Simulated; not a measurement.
# NaCl: a trial structure relaxed, part 3 of 4

Where does this trial cell of NaCl go when cell and atoms are let free, and does the end survive a random kick?

DFT PBE, scalar-relativistic, plane waves, PAW. Earlier steps stand in the parts before.

## (7) Second relaxation, mesh chosen anew

File input.yaml:

```yaml
crystal:
  lattice:
    - [-1.8508259723, 1.8508259723, 6.8257970965]
    - [1.8508259723, -1.8508259723, 6.8257970965]
    - [1.8508259723, 1.8508259723, -6.8257970965]
  atoms:
    - { symbol: Na, position: [0.2933033381, 0.2933033381, 0.0] }
    - { symbol: Na, position: [0.0433033381, 0.5433033381, 0.5] }
    - { symbol: Cl, position: [0.7066966619, 0.7066966619, 0.0] }
    - { symbol: Cl, position: [0.4566966619, 0.9566966619, 0.5] }
basis:
  ecutwfc: 420
kpoints:
  mp_grid: { grid: [10, 10, 10] }
hamiltonian:
  xc: pbe
scf:
  occupations: { method: gaussian, width: 0.02 }
output:
  forces: true
  stress: true
  eigenvalues: true
relax:
  adjacent_minimum: "off"
  f_tol: 0.01
  max_steps: 80
  cell: { stress_tol: 0.05 }
```

Command:

```bash
dft run input.yaml --threads 1 --pin off --max-ram 2560MiB --backend cpu --events-out ev --progress --plain --runs-dir out
```

Standard output:

```text
Warning: RAYON_NUM_THREADS=1 ignored (pool sized by the plan → 1); use --threads N
basis.fft_grid_basis auto: the FFT boxes are laid along the combinations [[1, 0, 1], [0, 1, 1], [0, 0, 1]] of the cell's own vectors, 3.702, 3.702 and 7.310 Å long. The dense box has 25×25×50 points. Along the cell's own vectors, as sized, it would have 50×50×50, 4.00 times as many. Of the 8 symmetry operations that the crystal satisfies within crystal.symmetry.tolerance (time reversal apart; of a slab, those that keep its plane) the dense box along the cell's own vectors carries 8, and the one as laid loses 6 of those. basis.fft_grid_basis: typed keeps the cell's own vectors: state it where this run's energies or levels are differenced outside the engine with another run's, or held beside a run that keeps those vectors.
Engine: dft, aarch64-unknown-linux-gnu
Pseudopotentials: kind: paw
Pseudopotential: Na, paw, valence charge 9, recommended cutoff 420 eV (normal), Na.paw
Pseudopotential: Cl, paw, valence charge 7, recommended cutoff 420 eV (normal), Cl.paw
Functional definition: PBE
  parameter kappa = 0.804
  parameter beta = 0.06672455060314922
  exchange = pbe_x(kappa = kappa, mu = beta*pi^2/3)
  correlation = pbe_c(beta = beta)
Crystal: 4 atoms, lattice volume = 93.529 Å³
Basis set: ecut = 420 eV, 1835 PW (Γ), FFT grids on a1+a3, a2+a3, a3, exchange–correlation on 50×50×100 points (8 copies of the dense FFT grid, shifted against one another)
Bands: 20, of which v1, the nominal top of the filled ones, is band 16 counted from 1 (15 counted from 0)
Symmetry: 8 space group operations
Space group: I41md (ITA 109), of the structure as read, at distance tolerance 4.5e-5 Å
k-points: 102 of 1000 (time reversal used)
Non-local potential: Na, projectors of the file, l = 0: 3, l = 1: 2, l = 2: 1
Non-local potential: Cl, projectors of the file, l = 0: 2, l = 1: 2, l = 2: 2
PAW form: soft (Blöchl's): semilocal exchange-correlation on the pseudo side does not see the compensation charge
PAW one-centre angular grid: Na, 110 points (default); XC on 64 Gauss nodes
PAW one-centre angular grid: Cl, 110 points (default); XC on 64 Gauss nodes
Initial density: superposition of atomic densities (neutral atoms: chi_scale 0, normalization atom), corrected by the library's trained network
Initial wavefunctions: pseudopotential atomic-orbital guess
Functional: x = pbe(κ = 0.804, μ = 0.2195149727645171), c = pbe(β = 0.06672455060314922)
SCF iter   1: F=—  HF=-5138.785479 eV  |F-HF|=—  |Δ(HF+E_count)|=         —  Δρ=7.05e-4  dr2=4.97e-4  ethr=1.77e-3  ⟨swp⟩=6.1  Hψ=9079  notcnv=0
preconditioner: auto → Resta (q_TF=auto, 2.282 Å⁻¹)  ε∞=2.7  [insulator: Δε(μ)=4.419 eV  Ē_g=11.800 eV  σ=0.020 eV  W_gap=1.00  n_scr=20 (ndim 8)  ℏωp=15.4 eV  f_vac=0.088  D(μ)=0.00/eV (n_scr^D=0)  ε∞_Penn≈2.7]
SCF iter   2: F=—  HF=-5138.784116 eV  |F-HF|=—  |Δ(HF+E_count)|=   1.36e-3  Δρ=5.41e-4  dr2=3.01e-4  ethr=1.55e-6  ⟨swp⟩=2.5  Hψ=4934  notcnv=0
SCF iter   3: F=—  HF=-5138.784087 eV  |F-HF|=—  |Δ(HF+E_count)|=   2.88e-5  Δρ=3.26e-4  dr2=1.05e-4  ethr=9.40e-7  ⟨swp⟩=1.2  Hψ=2205  notcnv=0
SCF iter   4: F=—  HF=-5138.784119 eV  |F-HF|=—  |Δ(HF+E_count)|=   3.24e-5  Δρ=1.11e-4  dr2=1.06e-5  ethr=3.27e-7  ⟨swp⟩=2.0  Hψ=2895  notcnv=0
SCF iter   5: F=—  HF=-5138.784154 eV  |F-HF|=—  |Δ(HF+E_count)|=   3.50e-5  Δρ=1.34e-4  dr2=2.22e-5  ethr=3.30e-8  ⟨swp⟩=2.1  Hψ=3134  notcnv=0
SCF iter   6: F=—  HF=-5138.784149 eV  |F-HF|=—  |Δ(HF+E_count)|=   5.54e-6  Δρ=7.04e-5  dr2=6.33e-6  ethr=3.30e-8  ⟨swp⟩=2.0  Hψ=2647  notcnv=0
SCF iter   7: F=-5138.784147 eV  HF=-5138.784147 eV  |F-HF|=3.11e-9  |Δ(HF+E_count)|=   1.96e-6  Δρ=4.14e-6  dr2=3.35e-8  ethr=3.13e-10  ⟨swp⟩=3.0  Hψ=8514  notcnv=0
SCF 1 converged in 7 iterations: F = -5138.784147 eV  dr2 = 3.35e-8
relax step   1: F+E_penalty+E_count = -5138.78414688 eV  Δ(F+E_penalty+E_count) = +0.000e0 eV  max|allowed force component| = 1.010e-3 eV/Å  Δτ_max = 0.0000 Å  P = +0.001 GPa  Ω = 93.529 Å³  (7 SCF iters, dr2 threshold 1.00e-7 eV, accepted)
Initial density: handed on by an earlier stage of this run
Initial wavefunctions: pseudopotential atomic-orbital guess (no wavefunctions were taken with the density)
iter 1 solved again at ethr=1.58e-6 eV; its pass at ethr=3.10e-3 eV (dr2=5.07e-4 eV) is discarded
SCF iter   1: F=—  HF=-5138.784148 eV  |F-HF|=—  |Δ(HF+E_count)|=         —  Δρ=5.95e-6  dr2=6.14e-8  ethr=1.58e-6  ⟨swp⟩=2.3  Hψ=13757  notcnv=0
eigensolver tolerance schedule: the retry pair's looser diagonalisation over-reported the residual by 8245.11 of it (diagonalisation noise at an unbounded share of the residual, at the tolerance the schedule requests for it); recorded, not acted on — ethr = c·dr2/N_el stays at c = 1.0e-1
preconditioner: auto → Resta (q_TF=auto, 2.282 Å⁻¹)  ε∞=2.7  [insulator: Δε(μ)=4.434 eV  Ē_g=11.813 eV  σ=0.020 eV  W_gap=1.00  n_scr=20 (ndim 8)  ℏωp=15.4 eV  f_vac=0.088  D(μ)=0.00/eV (n_scr^D=0)  ε∞_Penn≈2.7]
SCF iter   2: F=—  HF=-5138.784147 eV  |F-HF|=—  |Δ(HF+E_count)|=   1.38e-6  Δρ=2.50e-6  dr2=5.40e-9  ethr=1.92e-10  ⟨swp⟩=3.0  Hψ=4257  notcnv=0
SCF iter   3: F=—  HF=-5138.784147 eV  |F-HF|=—  |Δ(HF+E_count)|=   5.58e-9  Δρ=1.27e-6  dr2=2.11e-9  ethr=1.69e-11  ⟨swp⟩=2.9  Hψ=3751  notcnv=0
SCF iter   4: F=—  HF=-5138.784147 eV  |F-HF|=—  |Δ(HF+E_count)|=   5.13e-9  Δρ=3.44e-7  dr2=1.67e-10  ethr=6.59e-12  ⟨swp⟩=2.0  Hψ=2705  notcnv=0
SCF iter   5: F=-5138.784147 eV  HF=-5138.784147 eV  |F-HF|=2.09e-11  |Δ(HF+E_count)|=  4.43e-10  Δρ=1.69e-7  dr2=1.52e-11  ethr=1.00e-12  ⟨swp⟩=4.0  Hψ=7086  notcnv=0
SCF 2 converged in 5 iterations: F = -5138.784147 eV  dr2 = 1.52e-11
relax step   2: F+E_penalty+E_count = -5138.78414690 eV  Δ(F+E_penalty+E_count) = -1.368e-8 eV  max|allowed force component| = 1.004e-3 eV/Å  Δτ_max = 0.0000 Å  P = +0.001 GPa  Ω = 93.529 Å³  stress off target by 3.66e-3 GPa  SCF on the basis re-selected at this cell (its energy is not comparable with the rows above)  (5 SCF iters)
basis re-selected at this cell: Δ(F+E_penalty+E_count) = -1.368e-8 eV, ΔP = +0.000 GPa vs the last step (what re-selecting the basis moved, of the pressure what is left beyond the Pulay correction that the steps carried, after the strain that the cell walked since its last selection, with what the two solves' SCF thresholds leave and, on support functions, any second-order correction that the steps lacked; it is no measure of the basis error at this ecutwfc). This SCF's stress stands 3.66e-3 GPa from its target on what of the cell is left free (relax.cell.stress_tol is 5.00e-2 GPa) and its largest allowed force component is 1.00e-3 eV/Å (relax.f_tol is 1.00e-2 eV/Å): within both
SCF converged after 5 iterations
Free energy (F): -5138.784147 eV
Harris-Foulkes:  -5138.784147 eV  (|F-HF|=2.09e-11)
Internal energy: -5138.784147 eV  (E = F + TS)
E sigma→0 (E₀):  -5138.784147 eV
Fermi energy:    3.395758 eV
--- Per-component energies (eV) ---
  E_band       = -479.130808
  E_kinetic    = 565.476532
  E_local      = -3107.744530  (includes V_loc(G=0)·N_el)
  E_nonlocal   = 286.998987
  E_hartree    = 1098.058580
  E_xc         = -293.898198
  E_vxc        = -346.394874  (∫ρ·V_xc dr)
  E_paw        = -1845.041867  (= ΣΔE_a)
  E_vpaw       = -73.584176  (= ΣTr[D̂ρ^β])
  E_aug_tail   = 0.000088  (compensation charges beyond the density's cutoff)
  E_ewald      = -1842.633739
  E_smearing   = -0.000000  (= −TS)
  E_closure    = 0.000000  (closes the sum)
  Σ components = -5138.784147   (vs F -5138.784147, Δ=0.00e0)
--- Forces (eV/Å), atoms counted from 1 ---
  atom   1  Na     0.00000000    -0.00000000    -0.00100424
  atom   2  Na     0.00000000     0.00000000    -0.00100424
  atom   3  Cl    -0.00000000     0.00000000     0.00100383
  atom   4  Cl     0.00000000    -0.00000000     0.00100383
  max |Σ_I F_I| component: 8.22e-7 eV/Å
--- Stress (GPa, compression-positive) ---
       -0.000164       0.000000      -0.000000
        0.000000      -0.000164       0.000000
       -0.000000       0.000000       0.003664
  P = ⅓ Tr σ = 0.0011 GPa (0.011 kbar)
--- Band table (eV; the first three rows and the last of 102) ---
  k-point 0: bands = ["-48.3187", "-48.3179", "-20.2577", "-20.2365", "-20.2365", "-20.2329", "-20.2079", "-20.2079", "-11.6770", "-11.3957", "-0.9402", "0.8551", "0.8551", "0.9242", "0.9869", "0.9869", "5.6127", "8.1521", "9.9485", "10.6261"]
  k-point 1: bands = ["-48.3185", "-48.3178", "-20.2561", "-20.2389", "-20.2386", "-20.2328", "-20.2104", "-20.2099", "-11.6300", "-11.3685", "-0.8436", "0.6184", "0.6812", "0.7407", "0.8300", "0.9889", "6.1140", "8.5692", "9.8626", "10.8748"]
  k-point 2: bands = ["-48.3181", "-48.3175", "-20.2521", "-20.2443", "-20.2436", "-20.2332", "-20.2163", "-20.2149", "-11.5084", "-11.2996", "-0.5898", "0.1316", "0.3037", "0.3541", "0.4796", "0.9894", "7.2252", "9.0500", "9.9954", "10.7872"]
  k-point 101: bands = ["-48.3183", "-48.3183", "-20.2454", "-20.2454", "-20.2366", "-20.2366", "-20.2078", "-20.2078", "-11.5401", "-11.5401", "-0.1379", "-0.1379", "0.7877", "0.7877", "1.0613", "1.0613", "6.9591", "6.9591", "10.1567", "10.1567"]
--- Relaxed structure (1 steps of the walk, 1 accepted, 1 SCFs on fresh bases) ---
  F+E_penalty+E_count = -5138.78414690 eV   max|allowed force component| = 1.004e-3 eV/Å   (the final SCF, on the basis selected at the relaxed cell)
  cell:  # Å, volume = 93.5286 Å³
    - [-1.8508259723, 1.8508259723, 6.8257970965]
    - [1.8508259723, -1.8508259723, 6.8257970965]
    - [1.8508259723, 1.8508259723, -6.8257970965]
  atoms:
    - { symbol: Na, position: [0.2933033381, 0.2933033381, 0.0] }
    - { symbol: Na, position: [0.04330333810000002, 0.5433033381, 0.5] }
    - { symbol: Cl, position: [0.7066966619, 0.7066966619, 0.0] }
    - { symbol: Cl, position: [0.45669666189999997, 0.9566966618999999, 0.5] }
```

It took 26 s on 1 thread of Arm Neoverse V2, shared host; peak memory 0.47 GiB.

Relaxation path:

```
step  E - E(step 1) (eV/cell)  largest force component (eV/Å)  pressure (GPa)  volume (Å³)
   1                   0.0000                          0.0010            0.00        93.53
   2                   0.0000                          0.0010            0.00        93.53
```

Step 1 is the start. Step 2 repeats the geometry before it on a plane-wave basis chosen anew for that cell, so its energy need not be comparable with the rows above.

Lengths and angles in the start's conventional setting:

|  | before | after | change |
| --- | --- | --- | --- |
| a (Å) | 3.702 | 3.702 | 0.0 % |
| b (Å) | 3.702 | 3.702 | 0.0 % |
| c (Å) | 13.652 | 13.652 | 0.0 % |
| volume (Å³/atom) | 23.38 | 23.38 | 0.0 % |
| shortest distance (Å) | 2.872 | 2.872 | 0.0 % |
| space group (0.01 Å) | I4_1md | I4_1md | same |

Forces and stress were held to the start's 8 operations: a distortion of lower symmetry was not tested.

## (8) The same system, input altered

File input.yaml:

```yaml
crystal:
  lattice:
    - [-0.97941454, 0.97941454, 3.61205483]
    - [0.97941454, -0.97941454, 3.61205483]
    - [0.97941454, 0.97941454, -3.61205483]
  atoms:
    - { symbol: Na, position: [0.2933033381, 0.2933033381, 0.0] }
    - { symbol: Na, position: [0.0433033381, 0.5433033381, 0.5] }
    - { symbol: Cl, position: [0.7066966619, 0.7066966619, 0.0] }
    - { symbol: Cl, position: [0.4566966619, 0.9566966619, 0.5] }
basis:
  ecutwfc: 420
kpoints:
  mp_grid: { grid: [10, 10, 10] }
hamiltonian:
  xc: pbe
scf:
  occupations: { method: gaussian, width: 0.02 }
  max_iter: 50
output:
  forces: true
  eigenvalues: true
  stress: true
```

Command:

```bash
dft run input.yaml --threads 1 --pin off --max-ram 2560MiB --backend cpu --events-out ev --progress --plain --runs-dir out
```

Standard output:

```text
Warning: RAYON_NUM_THREADS=1 ignored (pool sized by the plan → 1); use --threads N
basis.fft_grid_basis auto: the FFT boxes are laid along the combinations [[1, 0, 1], [0, 1, 1], [0, 0, 1]] of the cell's own vectors, 1.959, 1.959 and 3.869 Å long. The dense box has 15×15×27 points. Along the cell's own vectors, as sized, it would have 27×27×27, 3.24 times as many. Of the 8 symmetry operations that the crystal satisfies within crystal.symmetry.tolerance (time reversal apart; of a slab, those that keep its plane) the dense box along the cell's own vectors carries 8, and the one as laid loses 6 of those. basis.fft_grid_basis: typed keeps the cell's own vectors: state it where this run's energies or levels are differenced outside the engine with another run's, or held beside a run that keeps those vectors.
Engine: dft, aarch64-unknown-linux-gnu
Pseudopotentials: kind: paw
Pseudopotential: Na, paw, valence charge 9, recommended cutoff 420 eV (normal), Na.paw
Pseudopotential: Cl, paw, valence charge 7, recommended cutoff 420 eV (normal), Cl.paw
Functional definition: PBE
  parameter kappa = 0.804
  parameter beta = 0.06672455060314922
  exchange = pbe_x(kappa = kappa, mu = beta*pi^2/3)
  correlation = pbe_c(beta = beta)
Crystal: 4 atoms, lattice volume = 13.859 Å³
Basis set: ecut = 420 eV, 273 PW (Γ), FFT grids on a1+a3, a2+a3, a3, exchange–correlation on 30×30×54 points (8 copies of the dense FFT grid, shifted against one another)
Bands: 20, of which v1, the nominal top of the filled ones, is band 16 counted from 1 (15 counted from 0)
Symmetry: 8 space group operations
Space group: I41md (ITA 109), of the structure as read, at distance tolerance 2.4e-5 Å
k-points: 102 of 1000 (time reversal used)
Non-local potential: Na, projectors of the file, l = 0: 3, l = 1: 2, l = 2: 1
Non-local potential: Cl, projectors of the file, l = 0: 2, l = 1: 2, l = 2: 2
PAW form: soft (Blöchl's): semilocal exchange-correlation on the pseudo side does not see the compensation charge
PAW one-centre angular grid: Na, 110 points (default); XC on 64 Gauss nodes
PAW one-centre angular grid: Cl, 110 points (default); XC on 64 Gauss nodes
Initial density: superposition of atomic densities (neutral atoms: chi_scale 0, normalization atom), corrected by the library's trained network
Initial wavefunctions: pseudopotential atomic-orbital guess
Functional: x = pbe(κ = 0.804, μ = 0.2195149727645171), c = pbe(β = 0.06672455060314922)
SCF iter   1: F=—  HF=-5012.793538 eV  |F-HF|=—  |Δ(HF+E_count)|=         —  Δρ=6.27e-1  dr2=2.64e1  ethr=1.77e-3  ⟨swp⟩=8.1  Hψ=13273  notcnv=0
preconditioner: auto → none  [insulator: Δε(μ)=0.029 eV  Ē_g=25.977 eV  σ=0.020 eV  W_gap=0.67  n_scr=2 (ndim 8)  ℏωp=52.8 eV  f_vac=0.000  D(μ)=0.41/eV (n_scr^D=2)  ε∞_Penn≈5.1]
SCF iter   2: F=—  HF=-5005.780287 eV  |F-HF|=—  |Δ(HF+E_count)|=    7.01e0  Δρ=2.66e-1  dr2=3.74e0  ethr=1.77e-3  ⟨swp⟩=4.4  Hψ=6395  notcnv=0  defer=2
SCF iter   3: F=—  HF=-5005.216230 eV  |F-HF|=—  |Δ(HF+E_count)|=   5.64e-1  Δρ=4.83e-2  dr2=1.09e-1  ethr=1.77e-3  ⟨swp⟩=3.0  Hψ=4904  notcnv=0  defer=2
SCF iter   4: F=—  HF=-5005.230462 eV  |F-HF|=—  |Δ(HF+E_count)|=   1.42e-2  Δρ=8.29e-3  dr2=2.72e-3  ethr=3.41e-4  ⟨swp⟩=2.2  Hψ=3721  notcnv=0  defer=2
SCF iter   5: F=—  HF=-5005.232605 eV  |F-HF|=—  |Δ(HF+E_count)|=   2.14e-3  Δρ=1.62e-3  dr2=1.55e-4  ethr=8.49e-6  ⟨swp⟩=2.0  Hψ=4100  notcnv=0  defer=2
SCF iter   6: F=—  HF=-5005.232614 eV  |F-HF|=—  |Δ(HF+E_count)|=   9.36e-6  Δρ=2.49e-4  dr2=1.75e-6  ethr=4.84e-7  ⟨swp⟩=2.4  Hψ=3352  notcnv=0  defer=2
SCF iter   7: F=—  HF=-5005.232621 eV  |F-HF|=—  |Δ(HF+E_count)|=   7.00e-6  Δρ=3.55e-5  dr2=5.79e-8  ethr=3.13e-10  ⟨swp⟩=7.9  Hψ=11998  notcnv=0
SCF iter   8: F=-5005.232621 eV  HF=-5005.232621 eV  |F-HF|=1.59e-9  |Δ(HF+E_count)|=   1.20e-8  Δρ=7.53e-6  dr2=3.27e-9  ethr=1.81e-10  ⟨swp⟩=3.0  Hψ=7892  notcnv=0
Error: refused after 8 iterations: one_centre_occupation = 2.86e0 (threshold 2.00e0); read on the Na atom at site 1 (counted from 0), in its partial waves of l = 1. The loop had accepted its state. The figure is how many electrons the atom's PAW partial-wave expansion lays in one spin orbital inside its sphere. Of a state that the partial waves describe, at an atom whose sphere does not reach far into another's, it is at most what a level can hold: about one, and more with the corrected tetrahedra; the threshold leaves room over one. Most likely the run has filled a ghost state, a level that the dataset's projectors bind and the atom lacks (a dataset that is sound under one functional can have one under another), or spheres, of atoms or of an atom and its images, overlap so deeply that the expansion counts electrons twice. The SCF's residuals do not see that, and the energy, the forces and the levels can be wrong by many eV: no result is given. To try: another dataset for the element (`hamiltonian.pseudopotentials`: `source: dft` if the run read another table, another `kind`, or another file under `paw`); where atoms stand so close that spheres overlap deeply, one of a smaller sphere or a norm-conserving one, and a check of the cell and the positions; where they do not, in a run that starts from atoms and not from what this one saved, a damped mixing, which may end on a state that leaves the ghost empty: `scf.mixing.preconditioner: none` with `scf.mixing.beta` at its default or smaller; at another step of the mixing, smaller or larger, or under a restart policy an SCF can converge to a state of higher free energy: the input reference at `scf.mixing.restart` says how to compare two converged runs, both of this deck on this dataset (the refused run is not one); this check reads filled levels alone, so hold a damped run's empty levels and gap against another dataset's. If no spheres overlap deeply and the dataset is of this program's library, report it, with the deck
```

It took 3.6 s on 1 thread of Arm Neoverse V2, shared host; peak memory 0.27 GiB.

## (9) Why it ended so

The SCF settled after 8 cycles, but the program rejected the state: the PAW expansion on Na puts 2.86 electrons into one spin orbital, where Pauli's rule allows one and the program refuses over 2. Such a state lies outside what the potentials can describe, so there is no result.

The structure is shrunk by the factor 0.529 between bohr and ångström. The shortest distance in the input is 1.52 Å, between atoms 1 (Na) and 3 (Cl).

Remedy: give the lengths in the unit that the input reads.

## (10) Reference for the kick test

File input.yaml:

```yaml
crystal:
  lattice:
    - [0.0, 3.7016519446, 0.0]
    - [1.8508259723, -1.8508259723, -6.8257970965]
    - [-7.4033038892, 0.0, 0.0]
  atoms:
    - { symbol: Na, position: [0.7066966619, 0.4133933238, 0.853348331] }
    - { symbol: Na, position: [0.7066966619, 0.4133933238, 0.353348331] }
    - { symbol: Na, position: [0.9566966619, 0.9133933238, 0.728348331] }
    - { symbol: Na, position: [0.9566966619, 0.9133933238, 0.228348331] }
    - { symbol: Cl, position: [0.2933033381, 0.5866066762, 0.646651669] }
    - { symbol: Cl, position: [0.2933033381, 0.5866066762, 0.146651669] }
    - { symbol: Cl, position: [0.5433033381, 0.0866066762, 0.521651669] }
    - { symbol: Cl, position: [0.5433033381, 0.0866066762, 0.0216516691] }
basis:
  ecutwfc: 420
kpoints:
  mp_grid: { grid: [4, 4, 2] }
hamiltonian:
  xc: pbe
scf:
  occupations: { method: gaussian, width: 0.1 }
  lower_state_search: "off"
output:
  forces: true
  stress: true
  eigenvalues: true
```

Command:

```bash
dft run input.yaml --threads 1 --pin off --max-ram 2560MiB --backend cpu --events-out ev --progress --plain --runs-dir out
```

Standard output (excerpt; [...] marks lines left out):

```text
[...]
SCF converged after 6 iterations
Free energy (F): -10277.558636 eV
[...]
E sigma→0 (E₀):  -10277.558636 eV
Fermi energy:    3.400134 eV
[...]
--- Forces (eV/Å), atoms counted from 1 ---
  atom   1  Na     0.00000006     0.00000000    -0.00114161
  atom   2  Na     0.00000006     0.00000000    -0.00114161
  atom   3  Na     0.00000241     0.00000000    -0.00114314
  atom   4  Na     0.00000241     0.00000000    -0.00114314
  atom   5  Cl    -0.00000110     0.00000000     0.00114003
  atom   6  Cl    -0.00000110     0.00000000     0.00114003
  atom   7  Cl     0.00000131     0.00000000     0.00114302
  atom   8  Cl     0.00000131     0.00000000     0.00114302
[...]
--- Stress (GPa, compression-positive) ---
        0.044958       0.000000      -0.000000
        0.000000       0.044960       0.000000
       -0.000000       0.000000      -0.002957
  P = ⅓ Tr σ = 0.0290 GPa (0.290 kbar)
--- Band table (eV; the first three rows and the last of 14) ---
[...]
```

Wall time 5.2 s (1 thread of Arm Neoverse V2, shared host); peak memory 0.35 GiB.

The cell holds 8 atoms, 2 times the relaxed one.

[end of part 3 of 4]
